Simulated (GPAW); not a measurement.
NiMoIrPdW:

```
Ni Mo Pd Ir W
1.0
     2.76078    0.00000    0.00000
    -1.38039    2.39090    0.00000
     0.00000    0.00000   11.34051
Ni Mo Pd Ir W
1 1 1 1 1
Cartesian
  0.0000 0.0000 8.0423
  1.3804 0.7970 3.3369
  1.3804 0.7970 10.1952
  0.0000 0.0000 1.2025
  1.3804 0.7970 6.0015
```

The cell was built by a generator and needn't be a form met in nature.

| Item | Value |
| --- | --- |
| Program | GPAW 26.7.0 |
| Task | relaxation of cell and atoms |
| Functional | LDA |
| Potentials or basis | the program's PAW data sets (release 1.2.1) made for this functional |
| Cutoff | 600 eV |
| Basis | pw |
| k mesh | 8 × 8 × 2 |
| Occupations | fermi-dirac, width 0.05 eV |
| Spin | collinear spin, ferromagnetic start |
| Starting moments | [1.0, 1.0, 0.0, 0.6, 0.0] μB |

At the start: pressure -14.6 GPa; volume 14.97 Å³/atom.

How do energy, volume and symmetry change on relaxing?

Over 12 steps the energy falls by 44.6 meV/atom and the volume is 14.06 Å³/atom (-6.1 %); space group P3m1 (No. 156, to 0.05 Å); moment 0.00 μB per cell.

The path:
```
step  energy change (eV)  largest force (eV/Å)  pressure (GPa)  volume (Å³)
   1              0.0000                0.2627          -14.59        74.86
   2             -0.0731                0.1893          -12.03        73.99
   3             -0.2115                0.3699            0.99        70.24
   4             -0.2168                0.2479           -0.03        70.44
   5             -0.2211                0.1060           -0.33        70.42
   6             -0.2218                0.0751           -0.10        70.33
   7             -0.2223                0.0689            0.11        70.27
   8             -0.2225                0.0441            0.19        70.25
   9             -0.2226                0.0254            0.12        70.27
  10             -0.2227                0.0232            0.02        70.30
  11             -0.2228                0.0178           -0.05        70.32
  12             -0.2229                0.0171           -0.06        70.32
```

Final structure:
```cif
data_structure
_symmetry_space_group_name_H-M 'P 1'
_symmetry_Int_Tables_number 1
_cell_length_a 2.7066
_cell_length_b 2.7066
_cell_length_c 11.0843
_cell_angle_alpha 90.000
_cell_angle_beta 90.000
_cell_angle_gamma 120.000
_cell_volume 70.32
loop_
_atom_site_label
_atom_site_type_symbol
_atom_site_fract_x
_atom_site_fract_y
_atom_site_fract_z
_atom_site_occupancy
Ni1 Ni 0.00000 0.00000 0.71096 1
Mo1 Mo 0.66667 0.33333 0.29459 1
Pd1 Pd 0.66667 0.33333 0.89802 1
Ir1 Ir 0.00000 0.00000 0.10303 1
W1 W 0.66667 0.33333 0.53108 1
```

Caveat: each step starts from the last one's moments, so a moment once lost doesn't come back; the stock nickel data set gives pressures a few GPa off other programs; the real-space grid changes only in steps as the cell moves.

Time and hardware: the LDA cell relaxation behind this (5 atoms in its input) needed 4.7 min of wall time on 8 MPI ranks of AMD EPYC 7R43 (Zen 3). The host was shared with other jobs, which can slow a run.
